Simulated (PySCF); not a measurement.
# C3H3F2GeN: core binding energies at several levels of theory

Aim: compute the core binding energies of C3H3F2GeN (`N#C/C(F)=[CH]/[GeH2][F]`) at several levels, and see how far they spread and what each costs.

The runs use PySCF 2.14.0, with density-fitted response routines of our own; the level of theory stands in each step. All values are computed, except where a source is named. Atoms count from 0, in the outputs and in this text.

## 1. Starting geometry

10 atoms, charge 0, multiplicity 1; geometry from: GFN2-xTB. The atoms were then displaced at random by about 0.01 Å, so the start is not that level's minimum.

Bonds of the start (Å): N0–C1 1.17, C1–C2 1.43, C2–F3 1.34, C2–C4 1.32, C4–Ge5 1.96, Ge5–F6 1.74, C4–H7 1.08, Ge5–H8 1.49, Ge5–H9 1.50.

## 2. Geometry optimisation at PBE0-D3(BJ)/def2-SVP

Job settings and geometry (Å):

```
{"job": {"xc": "PBE0", "basis": "def2-SVP", "d3": "d3bj", "grid": 1, "shake": 0.01, "kind": "geom"}, "charge": 0, "multiplicity": 1}
N      3.615690    -0.391020     0.090070
C      2.467850    -0.215560     0.253310
C      1.055450    -0.039460     0.415450
F      0.722150     0.424780     1.630140
C      0.149510    -0.310240    -0.505620
Ge    -1.737060     0.066010    -0.107080
F     -1.968580     1.643370    -0.793950
H      0.484560    -0.665000    -1.464210
H     -2.670490    -0.787320    -0.888000
H     -2.068640     0.253510     1.348830
```

The run is started by

```bash
$ OMP_NUM_THREADS=1 python probes_run.py task.json out
```

This one command runs all jobs of the session in turn.

The program printed:

```text
step   0  E = -2446.34709364  max force = 0.035025
step   1  E = -2446.35026880  max force = 0.008190
step   2  E = -2446.35073903  max force = 0.005852
step   3  E = -2446.35098659  max force = 0.002509
step   4  E = -2446.35106273  max force = 0.001574
step   5  E = -2446.35108500  max force = 0.001092
step   6  E = -2446.35109769  max force = 0.000364
optimisation converged
```

Run time: 56 s. Hardware: 1 thread of Arm Neoverse V1, shared host; peak memory 0.54 GiB.

Along the way:

| step | energy from step 0 (eV) | largest force component (eV/Å) |
| --- | --- | --- |
| 0 | 0.0000 | 1.8011 |
| 1 | -0.0864 | 0.4211 |
| 2 | -0.0992 | 0.3009 |
| 3 | -0.1059 | 0.1290 |
| 4 | -0.1080 | 0.0809 |
| 5 | -0.1086 | 0.0562 |
| 6 | -0.1090 | 0.0187 |

Distances of close pairs at the start and the end, largest changes first:

| bond | before (Å) | after (Å) | change (Å) |
| --- | --- | --- | --- |
| Ge5–H8 | 1.486 | 1.533 | +0.046 |
| C4–Ge5 | 1.965 | 1.938 | -0.027 |
| Ge5–H9 | 1.505 | 1.529 | +0.024 |
| C4–H7 | 1.076 | 1.093 | +0.017 |
| C2–C4 | 1.320 | 1.335 | +0.015 |
| N0–C1 | 1.173 | 1.158 | -0.014 |
| C2–F3 | 1.342 | 1.329 | -0.013 |
| Ge5–F6 | 1.736 | 1.744 | +0.008 |

The next job starts from the end point, and lists it.

| at the end point | value |
| --- | --- |
| point group (found at 0.08 Å tolerance) | C1 |
| rotational constants (GHz, main isotopes) | 4.935, 0.776, 0.753 |
| dipole moment (D) | 2.91 |

## 3. X-ray photoelectron lines: SCAN, X2C

Job settings and geometry (Å):

```
{"job": {"kind": "xps"}, "charge": 0, "multiplicity": 1}
N      3.601161    -0.475462     0.071797
C      2.475843    -0.270145     0.253415
C      1.076253    -0.025136     0.461615
F      0.804477     0.443909     1.675346
C      0.130315    -0.235724    -0.457041
Ge    -1.748997     0.123791    -0.150714
F     -2.057462     1.693016    -0.845422
H      0.462101    -0.619438    -1.425303
H     -2.603607    -0.872729    -0.941586
H     -2.089401     0.216981     1.337048
```

Level: delta-SCF UKS SCAN, pcX-2 on the ionised atom, pcseg-1 elsewhere, spin-free X2C.

The program printed:

```text
ground state, core basis on atom 0 (N), 157 functions
  cycle   1  E = -2464.44754805  |g| = 7.84e-01
  cycle   2  E = -2463.87248539  |g| = 1.87e+00
  cycle   3  E = -2464.54578406  |g| = 3.06e-01
  cycle   4  E = -2464.56238861  |g| = 1.49e-01
  cycle   5  E = -2464.56681491  |g| = 6.10e-02
  cycle   6  E = -2464.56755676  |g| = 1.43e-02
  cycle   7  E = -2464.56758682  |g| = 5.15e-03
  cycle   8  E = -2464.56759210  |g| = 2.07e-03
  cycle   9  E = -2464.56759381  |g| = 1.02e-03
  cycle  10  E = -2464.56758984  |g| = 2.29e-04
  E(ground) = -2464.69709542 Eh
hole in N 1s of atom 0
  cycle   1  E = -2448.93919235  |g| = 1.84e+00
  cycle   2  E = -2444.42315105  |g| = 3.04e+00
  cycle   3  E = -2448.84980520  |g| = 1.25e+00
  cycle   4  E = -2449.37608326  |g| = 8.24e-01
  cycle   5  E = -2449.60233117  |g| = 3.47e-01
  cycle   6  E = -2449.64263210  |g| = 1.25e-01
  cycle   7  E = -2449.65135415  |g| = 6.59e-02
  cycle   8  E = -2449.65355319  |g| = 2.33e-02
  cycle   9  E = -2449.65392840  |g| = 1.45e-02
  cycle  10  E = -2449.65404804  |g| = 6.53e-03
  cycle  11  E = -2449.65413010  |g| = 4.44e-03
  cycle  12  E = -2449.65415999  |g| = 2.69e-03
  cycle  13  E = -2449.65416803  |g| = 1.42e-03
  cycle  14  E = -2449.65417564  |g| = 9.17e-04
  cycle  15  E = -2449.65417549  |g| = 4.97e-04
  E(ion) = -2449.78433597 Eh   <S^2> = 0.8310   hole on atom = 1.000   binding energy = 405.797 eV
ground state, core basis on atom 1 (C), 157 functions
  cycle   1  E = -2464.55877484  |g| = 5.78e-02
  cycle   2  E = -2464.55855433  |g| = 3.44e-02
  cycle   3  E = -2464.55798181  |g| = 5.90e-02
  cycle   4  E = -2464.55881501  |g| = 1.15e-02
  cycle   5  E = -2464.55884680  |g| = 2.43e-03
  cycle   6  E = -2464.55884581  |g| = 5.15e-04
  cycle   7  E = -2464.55884837  |g| = 2.14e-04
  E(ground) = -2464.69185254 Eh
hole in C 1s of atom 1
  cycle   1  E = -2453.24058236  |g| = 1.50e+00
  cycle   2  E = -2445.33733370  |g| = 3.38e+00
  cycle   3  E = -2452.58677567  |g| = 1.51e+00
  cycle   4  E = -2453.60597233  |g| = 6.63e-01
  cycle   5  E = -2453.63363813  |g| = 5.80e-01
  cycle   6  E = -2453.72936218  |g| = 2.98e-01
  cycle   7  E = -2453.78920991  |g| = 5.81e-02
  cycle   8  E = -2453.79006227  |g| = 4.28e-02
  cycle   9  E = -2453.79111647  |g| = 1.62e-02
  cycle  10  E = -2453.79130615  |g| = 7.24e-03
  cycle  11  E = -2453.79141818  |g| = 5.51e-03
  cycle  12  E = -2453.79151770  |g| = 4.65e-03
  cycle  13  E = -2453.79159776  |g| = 2.99e-03
  cycle  14  E = -2453.79163620  |g| = 1.98e-03
  cycle  15  E = -2453.79165507  |g| = 1.26e-03
  cycle  16  E = -2453.79166118  |g| = 7.15e-04
  cycle  17  E = -2453.79166804  |g| = 3.97e-04
  E(ion) = -2453.92338146 Eh   <S^2> = 0.8498   hole on atom = 1.000   binding energy = 293.025 eV
ground state, core basis on atom 2 (C), 157 functions
  cycle   1  E = -2464.56058454  |g| = 6.27e-02
  cycle   2  E = -2464.55919830  |g| = 8.22e-02
  cycle   3  E = -2464.55994462  |g| = 5.91e-02
  cycle   4  E = -2464.56075791  |g| = 8.98e-03
  cycle   5  E = -2464.56077218  |g| = 1.52e-03
  cycle   6  E = -2464.56077194  |g| = 7.91e-04
  cycle   7  E = -2464.56076993  |g| = 1.70e-04
  E(ground) = -2464.69247008 Eh
hole in C 1s of atom 2
  cycle   1  E = -2453.14958741  |g| = 1.51e+00
  cycle   2  E = -2445.12678737  |g| = 3.91e+00
  cycle   3  E = -2453.09489975  |g| = 1.27e+00
  cycle   4  E = -2453.59213981  |g| = 5.34e-01
  cycle   5  E = -2453.58515138  |g| = 5.38e-01
  cycle   6  E = -2453.71752580  |g| = 1.10e-01
  cycle   7  E = -2453.72218058  |g| = 4.74e-02
  cycle   8  E = -2453.72311774  |g| = 2.34e-02
  cycle   9  E = -2453.72344662  |g| = 1.20e-02
  cycle  10  E = -2453.72355779  |g| = 6.81e-03
  cycle  11  E = -2453.72364545  |g| = 4.45e-03
  cycle  12  E = -2453.72371949  |g| = 2.63e-03
  cycle  13  E = -2453.72374483  |g| = 1.48e-03
  cycle  14  E = -2453.72375085  |g| = 6.08e-04
  cycle  15  E = -2453.72375221  |g| = 2.71e-04
  E(ion) = -2453.85571869 Eh   <S^2> = 0.8335   hole on atom = 1.000   binding energy = 294.883 eV
ground state, core basis on atom 3 (F), 157 functions
  cycle   1  E = -2464.59813975  |g| = 1.20e-01
  cycle   2  E = -2464.59678630  |g| = 9.69e-02
  cycle   3  E = -2464.59690661  |g| = 8.77e-02
  cycle   4  E = -2464.59838531  |g| = 1.97e-02
  cycle   5  E = -2464.59848042  |g| = 2.39e-03
  cycle   6  E = -2464.59848182  |g| = 1.58e-03
  cycle   7  E = -2464.59848283  |g| = 3.06e-04
  E(ground) = -2464.73159650 Eh
hole in F 1s of atom 3
  cycle   1  E = -2438.17839599  |g| = 2.58e+00
  cycle   2  E = -2436.74627418  |g| = 2.67e+00
  cycle   3  E = -2438.10995458  |g| = 1.35e+00
  cycle   4  E = -2438.83860053  |g| = 7.29e-01
  cycle   5  E = -2438.94116895  |g| = 5.46e-01
  cycle   6  E = -2439.07379498  |g| = 1.09e-01
  cycle   7  E = -2439.07772972  |g| = 6.23e-02
  cycle   8  E = -2439.07993660  |g| = 1.91e-02
  cycle   9  E = -2439.08007614  |g| = 6.88e-03
  cycle  10  E = -2439.08010130  |g| = 1.51e-03
  cycle  11  E = -2439.08010255  |g| = 1.03e-03
  cycle  12  E = -2439.08010671  |g| = 8.36e-04
  cycle  13  E = -2439.08011116  |g| = 6.43e-04
  cycle  14  E = -2439.08011545  |g| = 4.20e-04
  E(ion) = -2439.22018138 Eh   <S^2> = 0.7590   hole on atom = 1.000   binding energy = 694.201 eV
ground state, core basis on atom 4 (C), 157 functions
  cycle   1  E = -2464.55474247  |g| = 1.00e-01
  cycle   2  E = -2464.55235409  |g| = 1.47e-01
  cycle   3  E = -2464.55566020  |g| = 2.53e-02
  cycle   4  E = -2464.55561697  |g| = 2.54e-02
  cycle   5  E = -2464.55579118  |g| = 4.51e-03
  cycle   6  E = -2464.55579509  |g| = 1.80e-03
  cycle   7  E = -2464.55579553  |g| = 2.53e-04
  E(ground) = -2464.68755232 Eh
hole in C 1s of atom 4
  cycle   1  E = -2453.25419209  |g| = 1.52e+00
  cycle   2  E = -2451.90222471  |g| = 2.15e+00
  cycle   3  E = -2453.56128201  |g| = 7.77e-01
  cycle   4  E = -2453.61610616  |g| = 6.92e-01
  cycle   5  E = -2453.82341331  |g| = 2.37e-01
  cycle   6  E = -2453.84574114  |g| = 8.93e-02
  cycle   7  E = -2453.84842745  |g| = 2.27e-02
  cycle   8  E = -2453.84870842  |g| = 8.25e-03
  cycle   9  E = -2453.84875787  |g| = 5.59e-03
  cycle  10  E = -2453.84878508  |g| = 2.77e-03
  cycle  11  E = -2453.84879405  |g| = 2.30e-03
  cycle  12  E = -2453.84880092  |g| = 9.73e-04
  cycle  13  E = -2453.84880236  |g| = 2.99e-04
  E(ion) = -2453.98032854 Eh   <S^2> = 0.7968   hole on atom = 1.000   binding energy = 291.358 eV
ground state, core basis on atom 6 (F), 157 functions
  cycle   1  E = -2464.59758925  |g| = 1.23e-01
  cycle   2  E = -2464.59642162  |g| = 9.99e-02
  cycle   3  E = -2464.59695212  |g| = 8.02e-02
  cycle   4  E = -2464.59794652  |g| = 1.19e-02
  cycle   5  E = -2464.59798484  |g| = 4.26e-03
  cycle   6  E = -2464.59798691  |g| = 1.22e-03
  cycle   7  E = -2464.59798744  |g| = 4.61e-04
  E(ground) = -2464.73088623 Eh
hole in F 1s of atom 6
  cycle   1  E = -2438.26721794  |g| = 2.59e+00
  cycle   2  E = -2437.96694442  |g| = 2.22e+00
  cycle   3  E = -2439.04420171  |g| = 4.98e-01
  cycle   4  E = -2439.01259845  |g| = 5.30e-01
  cycle   5  E = -2439.14987225  |g| = 2.47e-01
  cycle   6  E = -2439.17721835  |g| = 7.01e-02
  cycle   7  E = -2439.17921176  |g| = 4.11e-02
  cycle   8  E = -2439.18011564  |g| = 7.90e-03
  cycle   9  E = -2439.18013708  |g| = 4.33e-03
  cycle  10  E = -2439.18014297  |g| = 1.19e-03
  cycle  11  E = -2439.18014212  |g| = 4.22e-04
  E(ion) = -2439.32029989 Eh   <S^2> = 0.7571   hole on atom = 1.000   binding energy = 691.457 eV
```

Run time: 42 s. Hardware: 1 thread of Arm Neoverse V1, shared host; peak memory 0.54 GiB.

The holes in one table. −ε is the ground-state orbital energy:

| hole | stands for | environment | ΔSCF (eV) | −ε (eV) | ⟨S²⟩ |
| --- | --- | --- | --- | --- | --- |
| N1s on N0 | N0 | nitrile nitrogen | 405.80 | 387.1 | 0.831 |
| C1s on C1 | C1 | nitrile carbon | 293.03 | 275.6 | 0.850 |
| C1s on C2 | C2 | fully substituted alkene carbon bonded to F | 294.88 | 278.2 | 0.833 |
| F1s on F3 | F3 | vinylic fluorine | 694.20 | 668.5 | 0.759 |
| C1s on C4 | C4 | alkene CH | 291.36 | 275.2 | 0.797 |
| F1s on F6 | F6 | fluorine bonded to Ge | 691.46 | 666.1 | 0.757 |

## 4. X-ray photoelectron lines: B3LYP, X2C

The job, as its differences from that of step 3:

```diff
@@ -1,2 +1,2 @@
-{"job": {"kind": "xps"}, "charge": 0, "multiplicity": 1}
+{"job": {"kind": "xps", "xc": "B3LYP"}, "charge": 0, "multiplicity": 1}
 N      3.601161    -0.475462     0.071797
```

Method: delta-SCF UKS B3LYP, pcX-2 on the ionised atom, pcseg-1 elsewhere, spin-free X2C.

The program printed:

```text
ground state, core basis on atom 0 (N), 157 functions
  cycle   1  E = -2464.63999537  |g| = 8.27e-01
  cycle   2  E = -2464.13663483  |g| = 1.80e+00
  cycle   3  E = -2464.76775300  |g| = 2.26e-01
  cycle   4  E = -2464.77589076  |g| = 1.15e-01
  cycle   5  E = -2464.77853266  |g| = 3.38e-02
  cycle   6  E = -2464.77874741  |g| = 7.54e-03
  cycle   7  E = -2464.77875458  |g| = 1.93e-03
  cycle   8  E = -2464.77875627  |g| = 3.61e-04
  E(ground) = -2464.78268627 Eh
hole in N 1s of atom 0
  cycle   1  E = -2449.15899442  |g| = 1.85e+00
  cycle   2  E = -2445.83264260  |g| = 2.71e+00
  cycle   3  E = -2449.39700080  |g| = 8.82e-01
  cycle   4  E = -2449.70365352  |g| = 6.13e-01
  cycle   5  E = -2449.84453309  |g| = 2.04e-01
  cycle   6  E = -2449.86000998  |g| = 6.54e-02
  cycle   7  E = -2449.86207973  |g| = 2.25e-02
  cycle   8  E = -2449.86228765  |g| = 8.98e-03
  cycle   9  E = -2449.86234526  |g| = 3.29e-03
  cycle  10  E = -2449.86235950  |g| = 1.55e-03
  cycle  11  E = -2449.86236549  |g| = 1.12e-03
  cycle  12  E = -2449.86236792  |g| = 6.89e-04
  cycle  13  E = -2449.86236807  |g| = 1.24e-04
  E(ion) = -2449.86634878 Eh   <S^2> = 0.7818   hole on atom = 1.000   binding energy = 405.894 eV
ground state, core basis on atom 1 (C), 157 functions
  cycle   1  E = -2464.77193330  |g| = 5.62e-02
  cycle   2  E = -2464.77008473  |g| = 1.00e-01
  cycle   3  E = -2464.77211844  |g| = 2.46e-02
  cycle   4  E = -2464.77224466  |g| = 5.09e-03
  cycle   5  E = -2464.77224978  |g| = 1.37e-03
  cycle   6  E = -2464.77225269  |g| = 1.64e-04
  E(ground) = -2464.77602786 Eh
hole in C 1s of atom 1
  cycle   1  E = -2453.45696624  |g| = 1.51e+00
  cycle   2  E = -2446.51350010  |g| = 3.21e+00
  cycle   3  E = -2453.06519037  |g| = 1.33e+00
  cycle   4  E = -2453.83852732  |g| = 6.14e-01
  cycle   5  E = -2453.93334267  |g| = 3.82e-01
  cycle   6  E = -2453.98108747  |g| = 1.62e-01
  cycle   7  E = -2453.99553408  |g| = 4.11e-02
  cycle   8  E = -2453.99620546  |g| = 1.99e-02
  cycle   9  E = -2453.99645500  |g| = 7.33e-03
  cycle  10  E = -2453.99649974  |g| = 3.55e-03
  cycle  11  E = -2453.99652862  |g| = 2.32e-03
  cycle  12  E = -2453.99654378  |g| = 1.59e-03
  cycle  13  E = -2453.99654969  |g| = 6.46e-04
  cycle  14  E = -2453.99655146  |g| = 2.95e-04
  E(ion) = -2454.00037945 Eh   <S^2> = 0.7817   hole on atom = 1.000   binding energy = 293.220 eV
ground state, core basis on atom 2 (C), 157 functions
  cycle   1  E = -2464.77282841  |g| = 4.96e-02
  cycle   2  E = -2464.77261466  |g| = 4.35e-02
  cycle   3  E = -2464.77290819  |g| = 2.13e-02
  cycle   4  E = -2464.77297501  |g| = 1.21e-02
  cycle   5  E = -2464.77300725  |g| = 1.92e-03
  cycle   6  E = -2464.77300782  |g| = 3.89e-04
  E(ground) = -2464.77705888 Eh
hole in C 1s of atom 2
  cycle   1  E = -2453.36885297  |g| = 1.52e+00
  cycle   2  E = -2449.30712368  |g| = 3.06e+00
  cycle   3  E = -2453.47843040  |g| = 1.05e+00
  cycle   4  E = -2453.85048698  |g| = 4.62e-01
  cycle   5  E = -2453.91348333  |g| = 2.28e-01
  cycle   6  E = -2453.92708960  |g| = 1.29e-01
  cycle   7  E = -2453.93375936  |g| = 3.10e-02
  cycle   8  E = -2453.93411826  |g| = 1.19e-02
  cycle   9  E = -2453.93419526  |g| = 3.43e-03
  cycle  10  E = -2453.93421109  |g| = 2.11e-03
  cycle  11  E = -2453.93421913  |g| = 1.29e-03
  cycle  12  E = -2453.93422574  |g| = 5.46e-04
  cycle  13  E = -2453.93422725  |g| = 1.38e-04
  E(ion) = -2453.93830046 Eh   <S^2> = 0.7775   hole on atom = 1.000   binding energy = 294.938 eV
ground state, core basis on atom 3 (F), 157 functions
  cycle   1  E = -2464.81614642  |g| = 8.63e-02
  cycle   2  E = -2464.81574379  |g| = 6.71e-02
  cycle   3  E = -2464.81616705  |g| = 3.95e-02
  cycle   4  E = -2464.81638433  |g| = 5.78e-03
  cycle   5  E = -2464.81639332  |g| = 8.39e-04
  cycle   6  E = -2464.81639338  |g| = 1.24e-04
  E(ground) = -2464.82059892 Eh
hole in F 1s of atom 3
  cycle   1  E = -2438.40859442  |g| = 2.60e+00
  cycle   2  E = -2438.09262652  |g| = 2.29e+00
  cycle   3  E = -2439.04505033  |g| = 7.65e-01
  cycle   4  E = -2439.11035085  |g| = 6.75e-01
  cycle   5  E = -2439.30354374  |g| = 1.69e-01
  cycle   6  E = -2439.31513509  |g| = 6.14e-02
  cycle   7  E = -2439.31692705  |g| = 1.70e-02
  cycle   8  E = -2439.31708318  |g| = 3.64e-03
  cycle   9  E = -2439.31708872  |g| = 1.64e-03
  cycle  10  E = -2439.31708928  |g| = 3.62e-04
  E(ion) = -2439.32131191 Eh   <S^2> = 0.7549   hole on atom = 1.000   binding energy = 693.871 eV
ground state, core basis on atom 4 (C), 157 functions
  cycle   1  E = -2464.76768265  |g| = 7.15e-02
  cycle   2  E = -2464.76641986  |g| = 1.01e-01
  cycle   3  E = -2464.76819082  |g| = 1.82e-02
  cycle   4  E = -2464.76821344  |g| = 1.55e-02
  cycle   5  E = -2464.76826667  |g| = 2.90e-03
  cycle   6  E = -2464.76826989  |g| = 4.37e-04
  E(ground) = -2464.77272549 Eh
hole in C 1s of atom 4
  cycle   1  E = -2453.47141543  |g| = 1.52e+00
  cycle   2  E = -2452.43128291  |g| = 2.04e+00
  cycle   3  E = -2453.90650745  |g| = 5.77e-01
  cycle   4  E = -2453.92004748  |g| = 5.50e-01
  cycle   5  E = -2454.04816770  |g| = 1.49e-01
  cycle   6  E = -2454.05729137  |g| = 4.34e-02
  cycle   7  E = -2454.05792037  |g| = 1.15e-02
  cycle   8  E = -2454.05799226  |g| = 3.64e-03
  cycle   9  E = -2454.05800734  |g| = 2.10e-03
  cycle  10  E = -2454.05801493  |g| = 1.14e-03
  cycle  11  E = -2454.05801745  |g| = 8.84e-04
  cycle  12  E = -2454.05801985  |g| = 2.74e-04
  E(ion) = -2454.06238555 Eh   <S^2> = 0.7729   hole on atom = 1.000   binding energy = 291.443 eV
ground state, core basis on atom 6 (F), 157 functions
  cycle   1  E = -2464.81709272  |g| = 8.64e-02
  cycle   2  E = -2464.81664622  |g| = 6.63e-02
  cycle   3  E = -2464.81702741  |g| = 4.56e-02
  cycle   4  E = -2464.81735727  |g| = 6.37e-03
  cycle   5  E = -2464.81736586  |g| = 2.17e-03
  cycle   6  E = -2464.81736701  |g| = 5.50e-04
  cycle   7  E = -2464.81736746  |g| = 2.33e-04
  E(ground) = -2464.82108719 Eh
hole in F 1s of atom 6
  cycle   1  E = -2438.49787599  |g| = 2.60e+00
  cycle   2  E = -2438.45990696  |g| = 2.14e+00
  cycle   3  E = -2439.37861328  |g| = 3.12e-01
  cycle   4  E = -2439.38276464  |g| = 2.57e-01
  cycle   5  E = -2439.41306811  |g| = 9.75e-02
  cycle   6  E = -2439.41715358  |g| = 2.47e-02
  cycle   7  E = -2439.41741450  |g| = 1.04e-02
  cycle   8  E = -2439.41746388  |g| = 2.19e-03
  cycle   9  E = -2439.41746687  |g| = 8.85e-04
  cycle  10  E = -2439.41746774  |g| = 3.19e-04
  E(ion) = -2439.42105743 Eh   <S^2> = 0.7548   hole on atom = 1.000   binding energy = 691.170 eV
```

Run time: 73 s. Hardware: 1 thread of Arm Neoverse V1, shared host; peak memory 0.63 GiB.

Binding energies by hole, beside the orbital energy of the ground state; the difference holds orbital relaxation and, for a density functional, its self-interaction error:

| hole | stands for | environment | ΔSCF (eV) | −ε (eV) | ⟨S²⟩ |
| --- | --- | --- | --- | --- | --- |
| N1s on N0 | N0 | nitrile nitrogen | 405.89 | 390.9 | 0.782 |
| C1s on C1 | C1 | nitrile carbon | 293.22 | 279.0 | 0.782 |
| C1s on C2 | C2 | fully substituted alkene carbon bonded to F | 294.94 | 281.4 | 0.777 |
| F1s on F3 | F3 | vinylic fluorine | 693.87 | 673.9 | 0.755 |
| C1s on C4 | C4 | alkene CH | 291.44 | 278.5 | 0.773 |
| F1s on F6 | F6 | fluorine bonded to Ge | 691.17 | 671.5 | 0.755 |

[end of part 1 of 4]
